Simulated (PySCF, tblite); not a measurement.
# C7H13BO2: Lewis adducts

Aim: compute the Lewis adducts of C7H13BO2 (`C[C@@H]1CC2(CC2)[C@H]1B(O)O`).

Computed with tblite 0.8.0 and PySCF 2.14.0 and routines of our own; the level stands in each step. Atoms count from 0.

### 1 The starting structure

23 atoms, charge 0, multiplicity 1; geometry from: start built from the parent or by distance geometry.

### 2 Optimising the geometry with GFN2-xTB

Job settings and geometry (Å):

```
{"job": {"kind": "relax", "xc": "GFN2-xTB", "basis": "xTB"}, "charge": 0, "multiplicity": 1}
C     -2.104000    -1.083800    -0.914600
C     -1.158200    -0.695200     0.189700
C     -1.181900     0.792300     0.588100
C      0.222500     0.892000     0.081600
C      1.271600     1.944700     0.308100
C      0.485000     1.873500    -1.025500
C      0.324500    -0.573400    -0.284700
B      1.391400    -1.371200     0.631200
O      1.409200    -1.215300     2.076700
O      2.353100    -2.253500    -0.008200
H     -2.003600    -0.410500    -1.793600
H     -1.942800    -2.131400    -1.228500
H     -3.175200    -0.995500    -0.523000
H     -1.274900    -1.358100     1.096200
H     -1.278600     0.979100     1.682000
H     -1.928000     1.396800     0.003900
H      0.960500     2.767300     0.987200
H      2.313700     1.558700     0.240300
H      1.124400     1.527900    -1.852100
H     -0.214500     2.717100    -1.118100
H      0.446900    -0.746100    -1.359200
H      0.803900    -1.916700     2.424000
H      3.145600    -1.644500    -0.181300
```

Started as:

```sh
$ OMP_NUM_THREADS=1 python redox_run.py task.json out
```

The driver reads the jobs from task.json and runs them one after another.

Standard output:

```text
step      E/eV     max force
  0    -842.77605    2.998
  1    -843.26287    1.650
  2    -843.47590    0.892
  3    -843.53254    0.758
  4    -843.58638    0.406
  5    -843.61488    0.396
  6    -843.64767    0.565
  7    -843.67281    0.498
  8    -843.68971    0.239
  9    -843.70236    0.283
 10    -843.71778    0.377
 11    -843.74193    0.527
 12    -843.77366    0.860
 13    -843.81070    0.755
 14    -843.87302    0.640
 15    -843.90010    0.683
 16    -843.87604    1.970
 17    -843.94739    0.446
 18    -843.96763    0.460
 19    -844.01331    1.099
 20    -844.03260    0.368
 21    -844.05041    0.533
 22    -844.08366    0.433
 23    -844.09462    0.334
 24    -844.10097    0.227
 25    -844.10643    0.205
 26    -844.10990    0.233
 27    -844.11395    0.174
 28    -844.11633    0.150
 29    -844.11828    0.128
 30    -844.12007    0.114
 31    -844.12183    0.108
 32    -844.12321    0.096
 33    -844.12430    0.079
 34    -844.12542    0.089
 35    -844.12686    0.089
 36    -844.12879    0.098
 37    -844.13125    0.130
 38    -844.13434    0.143
 39    -844.13879    0.179
 40    -844.14753    0.284
 41    -844.16001    0.901
 42    -844.18198    0.567
 43    -844.23208    0.768
 44    -844.26329    1.905
 45    -844.26755    2.218
 46    -844.36994    0.699
 47    -844.41640    1.043
 48    -844.46978    1.580
 49    -844.51673    0.895
 50    -844.54955    0.731
 51    -844.57934    0.379
 52    -844.60104    0.542
 53    -844.61606    0.492
 54    -844.62689    0.217
 55    -844.63571    0.147
 56    -844.63823    0.105
 57    -844.64081    0.090
 58    -844.64318    0.113
 59    -844.64537    0.102
 60    -844.64732    0.098
 61    -844.64899    0.081
 62    -844.65025    0.063
 63    -844.65104    0.053
 64    -844.65158    0.059
 65    -844.65217    0.063
 66    -844.65296    0.066
 67    -844.65391    0.074
 68    -844.65479    0.068
 69    -844.65551    0.071
 70    -844.65619    0.070
 71    -844.65694    0.061
 72    -844.65771    0.056
 73    -844.65841    0.053
 74    -844.65906    0.046
 75    -844.65972    0.045
 76    -844.66038    0.045
 77    -844.66095    0.048
 78    -844.66146    0.046
 79    -844.66197    0.050
 80    -844.66252    0.058
 81    -844.66306    0.056
 82    -844.66355    0.050
 83    -844.66403    0.048
 84    -844.66454    0.049
 85    -844.66495    0.041
 86    -844.66518    0.028
 87    -844.66531    0.025
 88    -844.66543    0.027
 89    -844.66556    0.024
 90    -844.66567    0.021
 91    -844.66573    0.015
 92    -844.66578    0.015
 93    -844.66584    0.016
 94    -844.66592    0.021
 95    -844.66600    0.020
 96    -844.66608    0.019
 97    -844.66616    0.023
 98    -844.66628    0.028
 99    -844.66647    0.044
100    -844.66677    0.051
101    -844.66715    0.054
102    -844.66761    0.051
103    -844.66819    0.057
104    -844.66901    0.085
105    -844.67010    0.102
106    -844.67135    0.080
107    -844.67249    0.082
108    -844.67292    0.122
109    -844.67373    0.135
110    -844.67466    0.104
111    -844.67546    0.048
112    -844.67704    0.062
113    -844.67789    0.094
114    -844.67874    0.073
115    -844.67948    0.082
116    -844.68042    0.082
117    -844.68095    0.105
118    -844.68160    0.073
119    -844.68216    0.041
120    -844.68238    0.103
121    -844.68299    0.065
122    -844.68354    0.061
123    -844.68441    0.043
124    -844.68468    0.071
125    -844.68496    0.044
126    -844.68529    0.037
127    -844.68566    0.046
128    -844.68605    0.053
129    -844.68641    0.040
130    -844.68675    0.056
131    -844.68713    0.040
132    -844.68752    0.031
133    -844.68780    0.027
134    -844.68798    0.023
135    -844.68815    0.024
136    -844.68835    0.028
137    -844.68857    0.025
138    -844.68875    0.033
139    -844.68888    0.030
140    -844.68901    0.035
141    -844.68915    0.031
142    -844.68928    0.034
143    -844.68940    0.024
144    -844.68952    0.022
145    -844.68961    0.019
146    -844.68966    0.011
147    -844.68969    0.013
148    -844.68972    0.010
```

The steps of the relaxation: (not every step is listed)

| step | energy from step 0 (eV) | largest force (eV/Å) |
| --- | --- | --- |
| 0 | 0.0000 | 2.9978 |
| 1 | -0.4868 | 1.6499 |
| 2 | -0.6998 | 0.8917 |
| 3 | -0.7565 | 0.7578 |
| 4 | -0.8103 | 0.4064 |
| 5 | -0.8388 | 0.3958 |
| 6 | -0.8716 | 0.5650 |
| 7 | -0.8968 | 0.4978 |
| 8 | -0.9137 | 0.2394 |
| 21 | -1.2744 | 0.5326 |
| 34 | -1.3494 | 0.0889 |
| 47 | -1.6403 | 1.0433 |
| 60 | -1.8713 | 0.0982 |
| 73 | -1.8824 | 0.0531 |
| 86 | -1.8891 | 0.0275 |
| 99 | -1.8904 | 0.0440 |
| 112 | -1.9010 | 0.0620 |
| 125 | -1.9089 | 0.0442 |
| 138 | -1.9127 | 0.0335 |
| 143 | -1.9133 | 0.0240 |
| 144 | -1.9135 | 0.0217 |
| 145 | -1.9136 | 0.0190 |
| 146 | -1.9136 | 0.0111 |
| 147 | -1.9136 | 0.0128 |
| 148 | -1.9137 | 0.0097 |

Close pairs (by a distance rule), those that changed most:

| bond | before (Å) | after (Å) | change (Å) |
| --- | --- | --- | --- |
| B7–O9 | 1.453 | 1.348 | -0.105 |
| B7–O8 | 1.454 | 1.362 | -0.092 |
| O9–H22 | 1.014 | 0.958 | -0.056 |
| C0–H12 | 1.144 | 1.089 | -0.055 |
| C4–C5 | 1.550 | 1.504 | -0.046 |
| C1–H13 | 1.129 | 1.093 | -0.036 |
| C2–H15 | 1.124 | 1.090 | -0.034 |
| C4–H17 | 1.113 | 1.080 | -0.033 |

The next job starts from the end point, and lists it.

### 3 Infrared spectrum with GFN2-xTB

Job settings and geometry (Å):

```
{"job": {"kind": "ir", "xc": "GFN2-xTB", "basis": "xTB"}, "charge": 0, "multiplicity": 1}
C     -2.128950    -1.296081    -0.841771
C     -1.140730    -0.751026     0.171834
C     -1.266058     0.754587     0.481250
C      0.139279     0.959938    -0.055917
C      1.178843     1.883350     0.494585
C      0.616553     2.107678    -0.882230
C      0.299820    -0.526402    -0.378580
B      1.449357    -1.333244     0.384906
O      1.768476    -1.099895     1.687915
O      2.106898    -2.310576    -0.270721
H     -2.151345    -0.663518    -1.726407
H     -1.839988    -2.300603    -1.143589
H     -3.130935    -1.335605    -0.417739
H     -1.159550    -1.372575     1.070502
H     -1.395400     0.999543     1.536266
H     -2.043769     1.260736    -0.090418
H      0.893577     2.571584     1.277880
H      2.196125     1.528252     0.570995
H      1.252040     1.898078    -1.729593
H     -0.049335     2.945099    -1.030879
H      0.348104    -0.710944    -1.452861
H      1.290235    -0.383367     2.103025
H      2.757249    -2.771038     0.261703
```

Standard output:

```text
mode    cm-1     km/mol
  1      28.5      0.74
  2      44.2      0.33
  3     112.3      0.41
  4     129.3      0.70
  5     210.4      0.32
  6     233.6      0.33
  7     262.4      0.97
  8     310.2      2.05
  9     344.3      1.10
 10     362.6     11.13
 11     394.3      2.30
 12     515.3     17.95
 13     539.8      4.29
 14     561.7     51.89
 15     581.1      4.57
 16     643.1    296.17
 17     764.0      5.39
 18     804.9      0.14
 19     836.5      3.03
 20     877.3      0.96
 21     920.3      0.18
 22     933.9      5.78
 23     940.2     30.01
 24     957.0     28.34
 25     957.3     59.35
 26     969.2     28.24
 27     975.5    152.62
 28    1051.6      0.56
 29    1070.1      0.37
 30    1077.5      7.39
 31    1091.7      4.52
 32    1104.1      9.88
 33    1128.3      5.60
 34    1150.5      3.55
 35    1150.5      0.51
 36    1202.8     26.88
 37    1220.2      6.90
 38    1227.0      3.06
 39    1242.1     32.99
 40    1243.2    308.48
 41    1265.5     70.22
 42    1312.8    338.77
 43    1336.0     37.09
 44    1406.0      6.65
 45    1410.7      4.40
 46    1430.2      0.08
 47    1475.6      0.38
 48    1496.6      1.06
 49    1501.9      1.42
 50    1503.9     10.02
 51    2943.6     36.36
 52    2973.2     21.73
 53    2976.1     75.00
 54    2991.6     39.53
 55    3020.1     51.99
 56    3031.4     41.83
 57    3035.5     27.83
 58    3070.4     28.88
 59    3078.4     15.50
 60    3083.0     28.55
 61    3098.8     62.84
 62    3605.7     12.20
 63    3642.3     17.71
ZPE 507.562  H(298)-E 538.314  G(298)-E 414.258 kJ/mol  S 416.08 J/(mol K)
```

Which atoms move in the most intense modes:

| cm⁻¹ | km/mol | atoms |
| --- | --- | --- |
| 643 | 296.2 | H22 58 %, B7 22 %, O9 10 % |
| 957 | 59.4 | H22 31 % |
| 976 | 152.6 | H21 42 %, C6 12 % |
| 1243 | 308.5 | B7 47 %, O8 12 % |
| 1266 | 70.2 | H13 22 %, C3 19 %, B7 14 %, C6 12 % |
| 1313 | 338.8 | B7 50 %, O9 12 % |
| 2976 | 75.0 | H20 74 %, H14 13 % |
| 3099 | 62.8 | H18 42 %, H17 21 %, H19 19 % |

### 4 Geometry optimisation at PBE0-D3(BJ)/ma-def2-SVP

The job, as its differences from that of step 3:

```diff
@@ -1,2 +1,2 @@
-{"job": {"kind": "ir", "xc": "GFN2-xTB", "basis": "xTB"}, "charge": 0, "multiplicity": 1}
+{"job": {"xc": "PBE0", "basis": "ma-def2-SVP", "d3": "d3bj", "grid": 1, "kind": "geom"}, "charge": 0, "multiplicity": 1}
 C     -2.128950    -1.296081    -0.841771
```

Standard output:

```text
step   0  E = -449.12443120  max force = 0.014342
step   1  E = -449.12689692  max force = 0.003883
step   2  E = -449.12711640  max force = 0.000724
step   3  E = -449.12727964  max force = 0.001304
step   4  E = -449.12740193  max force = 0.000994
step   5  E = -449.12728053  max force = 0.001632
step   6  E = -449.12749919  max force = 0.001001
step   7  E = -449.12757060  max force = 0.000359
step   8  E = -449.12772867  max force = 0.000505
step   9  E = -449.12785688  max force = 0.000934
step  10  E = -449.12789657  max force = 0.000441
step  11  E = -449.12790840  max force = 0.000219
optimisation converged
```

It took 5.9 min on 1 thread of Arm Neoverse V2, shared host; peak memory 1.5 GiB.

Step by step: (the energy doesn't fall at every step)

| step | energy from step 0 (eV) | largest force component (eV/Å) |
| --- | --- | --- |
| 0 | 0.0000 | 0.7375 |
| 1 | -0.0671 | 0.1997 |
| 2 | -0.0731 | 0.0372 |
| 3 | -0.0775 | 0.0671 |
| 4 | -0.0808 | 0.0511 |
| 5 | -0.0775 | 0.0839 |
| 6 | -0.0835 | 0.0515 |
| 7 | -0.0854 | 0.0185 |
| 8 | -0.0897 | 0.0260 |
| 9 | -0.0932 | 0.0480 |
| 10 | -0.0943 | 0.0227 |
| 11 | -0.0946 | 0.0113 |

Close pairs (by a distance rule), those that changed most:

| bond | before (Å) | after (Å) | change (Å) |
| --- | --- | --- | --- |
| C6–B7 | 1.599 | 1.578 | -0.021 |
| B7–O9 | 1.348 | 1.363 | +0.015 |
| C4–H17 | 1.080 | 1.095 | +0.015 |
| C5–H18 | 1.080 | 1.094 | +0.014 |
| C0–H10 | 1.088 | 1.102 | +0.014 |
| C5–H19 | 1.080 | 1.094 | +0.014 |
| C4–H16 | 1.081 | 1.095 | +0.014 |
| C0–H12 | 1.089 | 1.102 | +0.013 |

The end geometry stands in the next job.

| at the end point | value |
| --- | --- |
| point group (found at 0.08 Å tolerance) | C1 |
| rotational constants (GHz, main isotopes) | 1.596, 1.208, 0.829 |
| dipole moment (D) | 1.35 |

### 5 Single point (C7H13BO2): wB97X-D3(BJ)/ma-def2-SVP

Geometry: PBE0-D3(BJ)/ma-def2-SVP.

Job settings and geometry (Å):

```
{"job": {"kind": "sp", "xc": "wB97X", "basis": "ma-def2-SVP", "d3": "d3bj", "grid": 2}, "charge": 0, "multiplicity": 1}
C     -1.767250    -1.227202    -1.337777
C     -1.019895    -0.944715    -0.050378
C     -1.269186     0.465334     0.539508
C      0.088373     0.891288    -0.006369
C      0.942421     2.051345     0.425534
C      0.308329     2.032655    -0.940232
C      0.488401    -0.564929    -0.260274
B      1.421817    -1.239516     0.818206
O      1.779709    -0.617170     1.982556
O      1.850643    -2.517522     0.614067
H     -1.620098    -0.411681    -2.064204
H     -1.414486    -2.160840    -1.803285
H     -2.849732    -1.326439    -1.155883
H     -1.189517    -1.767857     0.662839
H     -1.310495     0.465502     1.640766
H     -2.148791     1.007835     0.156520
H      0.538692     2.746448     1.168839
H      2.028617     1.918833     0.473977
H      0.961638     1.872414    -1.803130
H     -0.527935     2.713163    -1.126611
H      0.854161    -0.783797    -1.277639
H      1.464679     0.293652     2.003641
H      2.378036    -2.843252     1.351536
```

Standard output:

```text
coarse grid: 18920 points
cycle   1  E = -449.6343573559  dE =  1.977e+00  |g| = 7.726e-01  |ddm| = 9.338e+00
cycle   2  E = -449.6656336267  dE = -3.128e-02  |g| = 7.487e-01  |ddm| = 3.092e+00
cycle   3  E = -449.7632789905  dE = -9.765e-02  |g| = 5.442e-02  |ddm| = 1.556e+00
cycle   4  E = -449.7641305128  dE = -8.515e-04  |g| = 2.030e-02  |ddm| = 2.699e-01
cycle   5  E = -449.7642373471  dE = -1.068e-04  |g| = 6.395e-03  |ddm| = 9.528e-02
cycle   6  E = -449.7642483781  dE = -1.103e-05  |g| = 1.390e-03  |ddm| = 2.431e-02
cycle   7  E = -449.7642489633  dE = -5.852e-07  |g| = 5.986e-04  |ddm| = 8.938e-03
final grid: 181920 points
cycle   8  E = -449.8366579554  dE = -4.221e-05  |g| = 5.289e-03  |ddm| = 1.155e-01
cycle   9  E = -449.8366589412  dE = -9.858e-07  |g| = 5.232e-03  |ddm| = 2.315e-02
cycle  10  E = -449.8366639000  dE = -4.959e-06  |g| = 3.213e-04  |ddm| = 9.067e-03
cycle  11  E = -449.8366639301  dE = -3.005e-08  |g| = 1.769e-04  |ddm| = 3.047e-03
cycle  12  E = -449.8366639389  dE = -8.780e-09  |g| = 2.448e-05  |ddm| = 8.319e-04
converged SCF energy = -449.8366639389
```

Run time: 25 s. Hardware: 1 thread of Arm Neoverse V2, shared host; peak memory 1.3 GiB.

### 6 Relaxing the molecule with GFN2-xTB

This step treats C7H14BO2−, `C[C@@H]1CC2(CC2)[C@H]1[BH-](O)O`.

Job settings and geometry (Å):

```
{"job": {"kind": "relax", "xc": "GFN2-xTB", "basis": "xTB"}, "charge": -1, "multiplicity": 1}
C     -1.751000    -1.233300    -1.343100
C     -1.030600    -0.936100    -0.073400
C     -1.251700     0.457700     0.542700
C      0.085900     0.905900    -0.027000
C      0.939200     2.047500     0.436900
C      0.297300     2.030900    -0.949000
C      0.488800    -0.559100    -0.271300
B      1.433300    -1.230500     0.823200
O      1.788700    -0.624000     1.981300
O      1.841300    -2.520200     0.619400
H     -1.627000    -0.415600    -2.071100
H     -1.422900    -2.167600    -1.803400
H     -2.860900    -1.324100    -1.139300
H     -1.182100    -1.769800     0.654000
H     -1.318000     0.482400     1.641300
H     -2.155200     1.009700     0.177500
H      0.539900     2.752600     1.171800
H      2.025100     1.907400     0.470500
H      0.959500     1.878300    -1.794700
H     -0.518600     2.716000    -1.117800
H      0.846600    -0.771300    -1.272500
H      1.461700     0.298500     2.002900
H      2.389400    -2.828100     1.373400
H      2.331600    -0.866100     0.120400
```

Standard output:

```text
step      E/eV     max force
  0    -860.24808    6.624
  1    -861.69593    3.521
  2    -862.38878    2.062
  3    -862.62076    1.441
  4    -862.76760    1.149
  5    -862.86809    0.834
  6    -862.91914    0.558
  7    -862.94194    0.485
  8    -862.95727    0.301
  9    -862.96777    0.212
 10    -862.97519    0.289
 11    -862.98249    0.313
 12    -862.98929    0.232
 13    -862.99393    0.160
 14    -862.99689    0.125
 15    -862.99979    0.163
 16    -863.00371    0.187
 17    -863.00922    0.194
 18    -863.01616    0.189
 19    -863.02324    0.185
 20    -863.02927    0.155
 21    -863.03407    0.174
 22    -863.03805    0.137
 23    -863.04125    0.136
 24    -863.04403    0.107
 25    -863.04682    0.137
 26    -863.04979    0.148
 27    -863.05242    0.209
 28    -863.05537    0.114
 29    -863.05870    0.145
 30    -863.06284    0.173
 31    -863.06624    0.182
 32    -863.06938    0.111
 33    -863.07136    0.093
 34    -863.07295    0.097
 35    -863.07413    0.188
 36    -863.07489    0.242
 37    -863.07651    0.093
 38    -863.07751    0.075
 39    -863.07834    0.108
 40    -863.07919    0.094
 41    -863.07994    0.073
 42    -863.08045    0.038
 43    -863.08084    0.047
 44    -863.08128    0.065
 45    -863.08183    0.068
 46    -863.08251    0.072
 47    -863.08316    0.181
 48    -863.08425    0.083
 49    -863.08571    0.076
 50    -863.08685    0.098
 51    -863.08778    0.098
 52    -863.08881    0.115
 53    -863.08993    0.092
 54    -863.08967    0.374
 55    -863.09133    0.063
 56    -863.09175    0.047
 57    -863.09268    0.106
 58    -863.09297    0.099
 59    -863.09380    0.090
 60    -863.09437    0.081
 61    -863.09542    0.107
 62    -863.09654    0.081
 63    -863.09394    0.579
 64    -863.09797    0.053
 65    -863.09859    0.047
 66    -863.09988    0.286
 67    -863.10082    0.056
 68    -863.10146    0.048
 69    -863.10303    0.140
 70    -863.10372    0.057
 71    -863.10493    0.075
 72    -863.10600    0.068
 73    -863.10643    0.051
 74    -863.10675    0.112
 75    -863.10724    0.058
 76    -863.10771    0.048
 77    -863.10831    0.037
 78    -863.10877    0.052
 79    -863.10933    0.069
 80    -863.10975    0.042
 81    -863.11011    0.042
 82    -863.11045    0.036
 83    -863.11078    0.051
 84    -863.11112    0.041
 85    -863.11144    0.036
 86    -863.11178    0.031
 87    -863.11195    0.026
 88    -863.11207    0.026
 89    -863.11213    0.020
 90    -863.11218    0.013
 91    -863.11224    0.017
 92    -863.11231    0.014
 93    -863.11237    0.016
 94    -863.11242    0.014
 95    -863.11248    0.016
 96    -863.11254    0.021
 97    -863.11262    0.026
 98    -863.11272    0.028
 99    -863.11285    0.027
100    -863.11298    0.032
101    -863.11311    0.026
102    -863.11322    0.046
103    -863.11333    0.023
104    -863.11344    0.020
105    -863.11353    0.019
106    -863.11361    0.021
107    -863.11369    0.022
108    -863.11376    0.024
109    -863.11383    0.025
110    -863.11389    0.022
111    -863.11395    0.016
112    -863.11400    0.014
113    -863.11405    0.016
114    -863.11410    0.016
115    -863.11416    0.014
116    -863.11422    0.016
117    -863.11430    0.021
118    -863.11439    0.029
119    -863.11447    0.026
120    -863.11455    0.014
121    -863.11461    0.016
122    -863.11468    0.024
123    -863.11478    0.037
124    -863.11491    0.038
125    -863.11504    0.027
126    -863.11516    0.023
127    -863.11530    0.035
128    -863.11547    0.039
129    -863.11568    0.039
130    -863.11589    0.027
131    -863.11606    0.028
132    -863.11619    0.027
133    -863.11630    0.030
134    -863.11639    0.024
135    -863.11647    0.022
136    -863.11656    0.033
137    -863.11667    0.032
138    -863.11677    0.024
139    -863.11686    0.022
140    -863.11695    0.031
141    -863.11706    0.035
142    -863.11719    0.034
143    -863.11733    0.024
144    -863.11746    0.022
145    -863.11758    0.027
146    -863.11768    0.028
147    -863.11780    0.028
148    -863.11791    0.026
149    -863.11798    0.020
150    -863.11802    0.018
151    -863.11804    0.018
152    -863.11807    0.013
153    -863.11811    0.014
154    -863.11815    0.018
155    -863.11819    0.014
156    -863.11822    0.011
157    -863.11826    0.012
158    -863.11830    0.017
159    -863.11835    0.018
160    -863.11839    0.013
161    -863.11842    0.018
162    -863.11846    0.018
163    -863.11849    0.014
164    -863.11853    0.011
165    -863.11856    0.010
```

Along the way: (not every step is listed)

| step | energy from step 0 (eV) | largest force (eV/Å) |
| --- | --- | --- |
| 0 | 0.0000 | 6.6245 |
| 1 | -1.4479 | 3.5214 |
| 2 | -2.1407 | 2.0622 |
| 3 | -2.3727 | 1.4412 |
| 4 | -2.5195 | 1.1487 |
| 5 | -2.6200 | 0.8339 |
| 6 | -2.6711 | 0.5577 |
| 7 | -2.6939 | 0.4850 |
| 8 | -2.7092 | 0.3011 |
| 23 | -2.7932 | 0.1358 |
| 38 | -2.8294 | 0.0752 |
| 53 | -2.8419 | 0.0921 |
| 68 | -2.8534 | 0.0483 |
| 83 | -2.8627 | 0.0509 |
| 98 | -2.8646 | 0.0276 |
| 113 | -2.8660 | 0.0162 |
| 128 | -2.8674 | 0.0389 |
| 143 | -2.8693 | 0.0245 |
| 158 | -2.8702 | 0.0170 |
| 160 | -2.8703 | 0.0130 |
| 161 | -2.8703 | 0.0180 |
| 162 | -2.8704 | 0.0182 |
| 163 | -2.8704 | 0.0145 |
| 164 | -2.8705 | 0.0112 |
| 165 | -2.8705 | 0.0098 |

Distances of close pairs at the start and the end, largest changes first:

| bond | before (Å) | after (Å) | change (Å) |
| --- | --- | --- | --- |
| B7–O8 | 1.355 | 1.500 | +0.146 |
| B7–O9 | 1.368 | 1.475 | +0.107 |
| C6–B7 | 1.594 | 1.692 | +0.098 |
| C0–H12 | 1.132 | 1.093 | -0.039 |
| C1–C6 | 1.578 | 1.547 | -0.031 |
| C0–C1 | 1.490 | 1.520 | +0.030 |
| B7–H23 | 1.197 | 1.227 | +0.030 |
| C3–C5 | 1.470 | 1.497 | +0.028 |

The end geometry stands in the next job.

[end of part 1 of 4]
